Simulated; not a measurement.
# Filling a parabolic well with ω = 0.992 hartree*, 16 to 21 electrons, part 2 of 2

a radial solver, non-relativistic spin-polarised Kohn-Sham, LDA (Slater exchange, Perdew-Wang correlation), spherically averaged shells. The steps go on from the part before.

### 5 19 electrons

Next run: add 2s up. Settings of this run:

```ini
kind = parabolic
xc = PW
omega = 0.992  # hartree
z = 0  # e
electrons = 19
background = 0  # e
configuration = 1s2 1p6 1d10 2s(up 1, down 0)
```

The program writes no log. Results of the run, from its result record (rounded, main fields):

```text
{
  "status": "converged",
  "energy_total [hartree]": 130.899933,
  "energy_kinetic [hartree]": 16.21476,
  "energy_external [hartree]": 49.24643,
  "energy_hartree [hartree]": 73.77306,
  "energy_xc [hartree]": -8.334313,
  "energy_background [hartree]": 0.0,
  "orbitals [level, occupation, hartree, mean radius in bohr]": [
    ["1s up", 1, 9.90169, 1.65692],
    ["1p up", 3, 10.3708, 2.08413],
    ["1d up", 5, 10.8969, 2.37722],
    ["2s up", 1, 11.0027, 2.0518],
    ["1s down", 1, 9.92771, 1.68648],
    ["1p down", 3, 10.3818, 2.08898],
    ["1d down", 5, 10.9057, 2.37622]
  ],
  "r2_mean [bohr^2]": 5.267782,
  "mag [bohr magneton]": 1,
  "err": 4.8e-10
}
```

Next run: add 1f up. Changed: configuration = 1s2 1p6 1d10 1f(up 1, down 0).

Result:

```text
{
  "status": "converged",
  "energy_total [hartree]": 131.384963,
  "energy_kinetic [hartree]": 16.65832,
  "energy_external [hartree]": 49.55649,
  "energy_hartree [hartree]": 73.51061,
  "energy_xc [hartree]": -8.340463,
  "energy_background [hartree]": 0.0,
  "orbitals [level, occupation, hartree, mean radius in bohr]": [
    ["1s up", 1, 9.87226, 1.63367],
    ["1p up", 3, 10.3542, 2.06957],
    ["1d up", 5, 10.8875, 2.36899],
    ["1f up", 1, 11.4725, 2.6027],
    ["1s down", 1, 9.87883, 1.62597],
    ["1p down", 3, 10.3652, 2.06449],
    ["1d down", 5, 10.901, 2.36644]
  ],
  "r2_mean [bohr^2]": 5.300948,
  "mag [bohr magneton]": 1,
  "err": 4.1e-10
}
```

Next run: move 1d down to 2s down. Changed: configuration = 1s2 1p6 1d(up 5, down 4) 2s2.

Result:

```text
{
  "status": "converged",
  "energy_total [hartree]": 131.041769,
  "energy_kinetic [hartree]": 16.22003,
  "energy_external [hartree]": 49.29535,
  "energy_hartree [hartree]": 73.82135,
  "energy_xc [hartree]": -8.294959,
  "energy_background [hartree]": 0.0,
  "orbitals [level, occupation, hartree, mean radius in bohr]": [
    ["1s up", 1, 9.92965, 1.7099],
    ["1p up", 3, 10.3718, 2.10115],
    ["1d up", 5, 10.8899, 2.38116],
    ["2s up", 1, 11.044, 2.04969],
    ["1s down", 1, 9.94116, 1.70496],
    ["1p down", 3, 10.3858, 2.10028],
    ["1d down", 4, 10.9042, 2.38241],
    ["2s down", 1, 11.0527, 2.05297]
  ],
  "r2_mean [bohr^2]": 5.273015,
  "mag [bohr magneton]": 1,
  "err": 1.3e-09
}
```

| candidate | configuration | above the lowest (hartree*) |
| --- | --- | --- |
| add 2s up | 1s2 1p6 1d10 2s(up 1, down 0) | lowest |
| add 1f up | 1s2 1p6 1d10 1f(up 1, down 0) | 0.485 |
| move 1d down to 2s down | 1s2 1p6 1d(up 5, down 4) 2s2 | 0.142 |

Lowest: 1s2 1p6 1d10 2s(up 1, down 0).

### 6 Electron number 20

Next run: add 2s down. Settings of this run:

```ini
kind = parabolic
xc = PW
omega = 0.992  # hartree
z = 0  # e
electrons = 20
background = 0  # e
configuration = 1s2 1p6 1d10 2s2
```

The program writes no log. Results of the run, from its result record (rounded, main fields):

```text
{
  "status": "converged",
  "energy_total [hartree]": 142.112909,
  "energy_kinetic [hartree]": 16.94289,
  "energy_external [hartree]": 53.23857,
  "energy_hartree [hartree]": 80.70257,
  "energy_xc [hartree]": -8.771123,
  "energy_background [hartree]": 0.0,
  "orbitals [level, occupation, hartree, mean radius in bohr]": [
    ["1s up", 1, 10.2944, 1.72334],
    ["1p up", 3, 10.7296, 2.12164],
    ["1d up", 5, 11.2376, 2.40445],
    ["2s up", 1, 11.3846, 2.06644],
    ["1s down", 1, 10.2944, 1.72334],
    ["1p down", 3, 10.7296, 2.12164],
    ["1d down", 5, 11.2376, 2.40445],
    ["2s down", 1, 11.3846, 2.06644]
  ],
  "r2_mean [bohr^2]": 5.410072,
  "mag [bohr magneton]": 0,
  "err": 2.2e-10,
  "alpha [bohr^3]": 20.32386
}
```

Next run: add 1f up. Changed: configuration = 1s2 1p6 1d10 2s(up 1, down 0) 1f(up 1, down 0).

Result:

```text
{
  "status": "converged",
  "energy_total [hartree]": 142.535465,
  "energy_kinetic [hartree]": 17.39256,
  "energy_external [hartree]": 53.52825,
  "energy_hartree [hartree]": 80.40981,
  "energy_xc [hartree]": -8.795158,
  "energy_background [hartree]": 0.0,
  "orbitals [level, occupation, hartree, mean radius in bohr]": [
    ["1s up", 1, 10.241, 1.66849],
    ["1p up", 3, 10.7035, 2.10129],
    ["1d up", 5, 11.221, 2.39651],
    ["2s up", 1, 11.3226, 2.066],
    ["1f up", 1, 11.7928, 2.62723],
    ["1s down", 1, 10.2736, 1.69134],
    ["1p down", 3, 10.725, 2.10171],
    ["1d down", 5, 11.2424, 2.39339]
  ],
  "r2_mean [bohr^2]": 5.439509,
  "mag [bohr magneton]": 2,
  "err": 5.8e-10
}
```

Next run: add 1f down. Changed: configuration = 1s2 1p6 1d10 2s(up 1, down 0) 1f(up 0, down 1).

Result:

```text
{
  "status": "converged",
  "energy_total [hartree]": 142.544367,
  "energy_kinetic [hartree]": 17.39268,
  "energy_external [hartree]": 53.53187,
  "energy_hartree [hartree]": 80.40647,
  "energy_xc [hartree]": -8.786658,
  "energy_background [hartree]": 0.0,
  "orbitals [level, occupation, hartree, mean radius in bohr]": [
    ["1s up", 1, 10.2473, 1.66095],
    ["1p up", 3, 10.7138, 2.09659],
    ["1d up", 5, 11.2335, 2.3943],
    ["2s up", 1, 11.331, 2.06931],
    ["1s down", 1, 10.2662, 1.69862],
    ["1p down", 3, 10.7138, 2.10638],
    ["1d down", 5, 11.229, 2.39574],
    ["1f down", 1, 11.8013, 2.6259]
  ],
  "r2_mean [bohr^2]": 5.439877,
  "mag [bohr magneton]": 0,
  "err": 4.9e-10
}
```

| candidate | configuration | above the lowest (hartree*) |
| --- | --- | --- |
| add 2s down | 1s2 1p6 1d10 2s2 | lowest |
| add 1f up | 1s2 1p6 1d10 2s(up 1, down 0) 1f(up 1, down 0) | 0.423 |
| add 1f down | 1s2 1p6 1d10 2s(up 1, down 0) 1f(up 0, down 1) | 0.431 |

Lowest: 1s2 1p6 1d10 2s2.

### 7 Electron number 21

Next run: add 1f up. Settings of this run:

```ini
kind = parabolic
xc = PW
omega = 0.992  # hartree
z = 0  # e
electrons = 21
background = 0  # e
configuration = 1s2 1p6 1d10 2s2 1f(up 1, down 0)
```

The program writes no log. Results of the run, from its result record (rounded, main fields):

```text
{
  "status": "converged",
  "energy_total [hartree]": 154.074754,
  "energy_kinetic [hartree]": 18.09439,
  "energy_external [hartree]": 57.62076,
  "energy_hartree [hartree]": 87.59021,
  "energy_xc [hartree]": -9.230614,
  "energy_background [hartree]": 0.0,
  "orbitals [level, occupation, hartree, mean radius in bohr]": [
    ["1s up", 1, 10.6291, 1.73527],
    ["1p up", 3, 11.0582, 2.13855],
    ["1d up", 5, 11.5583, 2.42337],
    ["2s up", 1, 11.7007, 2.08002],
    ["1f up", 1, 12.1176, 2.65033],
    ["1s down", 1, 10.6362, 1.72816],
    ["1p down", 3, 11.0688, 2.13425],
    ["1d down", 5, 11.5708, 2.42138],
    ["2s down", 1, 11.7091, 2.08319]
  ],
  "r2_mean [bohr^2]": 5.57656,
  "mag [bohr magneton]": 1,
  "err": 3.7e-10
}
```

Next run: add 2p up. Changed: configuration = 1s2 1p6 1d10 2s2 2p(up 1, down 0).

Result:

```text
{
  "status": "converged",
  "energy_total [hartree]": 154.282426,
  "energy_kinetic [hartree]": 18.11516,
  "energy_external [hartree]": 57.69621,
  "energy_hartree [hartree]": 87.66946,
  "energy_xc [hartree]": -9.198398,
  "energy_background [hartree]": 0.0,
  "orbitals [level, occupation, hartree, mean radius in bohr]": [
    ["1s up", 1, 10.6435, 1.75566],
    ["1p up", 3, 11.0631, 2.14855],
    ["1d up", 5, 11.5586, 2.42953],
    ["2s up", 1, 11.7152, 2.08285],
    ["2p up", 1, 12.3272, 2.35388],
    ["1s down", 1, 10.6597, 1.76787],
    ["1p down", 3, 11.0736, 2.15379],
    ["1d down", 5, 11.5668, 2.42977],
    ["2s down", 1, 11.7333, 2.07376]
  ],
  "r2_mean [bohr^2]": 5.583862,
  "mag [bohr magneton]": 1,
  "err": 4.7e-10
}
```

| candidate | configuration | above the lowest (hartree*) |
| --- | --- | --- |
| add 1f up | 1s2 1p6 1d10 2s2 1f(up 1, down 0) | lowest |
| add 2p up | 1s2 1p6 1d10 2s2 2p(up 1, down 0) | 0.208 |

Kept: 1s2 1p6 1d10 2s2 1f(up 1, down 0).

From the same record, its empty bound levels (hartree) and its density (bohr, e/bohr³):

```text
empty: [["2p up", 12.321], ["1g up", 12.727], ["2d up", 12.971], ["1f down", 12.131], ["2p down", 12.329], ["1g down", 12.741], ["2d down", 12.98]]
r: [0.09446, 0.3318, 0.5692, 0.8065, 1.044, 1.281, 1.519, 1.756, 1.993, 2.231, 2.468, 2.705, 2.943, 3.18, 3.417, 3.655, 3.892, 4.13, 4.367, 4.604]
n: [0.3049, 0.2895, 0.2629, 0.2354, 0.2162, 0.2095, 0.2121, 0.2155, 0.2099, 0.1894, 0.155, 0.1133, 0.07305, 0.0414, 0.0205, 0.008816, 0.003315, 0.001081, 0.0003088, 7.724e-05]
```

### 8 The series side by side

| N | configuration | unpaired | chemical potential (hartree*) | addition energy (hartree*) | rms radius (bohr*) |
| --- | --- | --- | --- | --- | --- |
| 16 | 1s2 1p6 1d(up 5, down 3) | 2 | 9.703 | 0.345 | 2.20 |
| 17 | 1s2 1p6 1d(up 5, down 4) | 1 | 10.05 | 0.342 | 2.23 |
| 18 | 1s2 1p6 1d10 | 0 | 10.39 | 0.439 | 2.26 |
| 19 | 1s2 1p6 1d10 2s(up 1, down 0) | 1 | 10.83 | 0.384 | 2.30 |
| 20 | 1s2 1p6 1d10 2s2 | 0 | 11.21 | 0.749 | 2.33 |
| 21 | 1s2 1p6 1d10 2s2 1f(up 1, down 0) | 1 | 11.96 | - | 2.36 |

Chemical potential E(N) - E(N-1); addition energy E(N+1) + E(N-1) - 2E(N).

Density of N = 21:

r (bohr*), 1000 × density and a bar:
```
     0.09     304.89 ##############################
     0.45     277.01 ###########################
     0.81     235.41 #######################
     1.16     211.33 #####################
     1.52     212.12 #####################
     1.88     214.26 #####################
     2.23     189.41 ###################
     2.59     134.42 #############
     2.94      73.05 #######
     3.30      29.59 ###
     3.65       8.82 #
     4.01       1.93 
     4.37       0.31 
     4.72       0.04
```

### 9 Results

The summary covers parts 1 to 2.

| quantity | value |
| --- | --- |
| closed shells at N | 18 and 20 |
| largest addition energy | 0.749 hartree* at N = 20 (of N = 16 to 20) |
| most unpaired electrons | 2 at N = 16 |
| polarisability at N = 18 | 18.29 bohr*³ |
| configuration at N = 21 | 1s2 1p6 1d10 2s2 1f(up 1, down 0) |

In words: All occupied shells are full at N = 18 and 20; the largest second difference falls on N = 20. The largest moment in range is 2, first at N = 16: exchange favours parallel spins in open shells. In a parabolic well without a central charge the polarisability is N/ω² whatever the interaction, here 18.29. Spherical averaging forbids deformation, and the greedy search can miss a lower configuration.
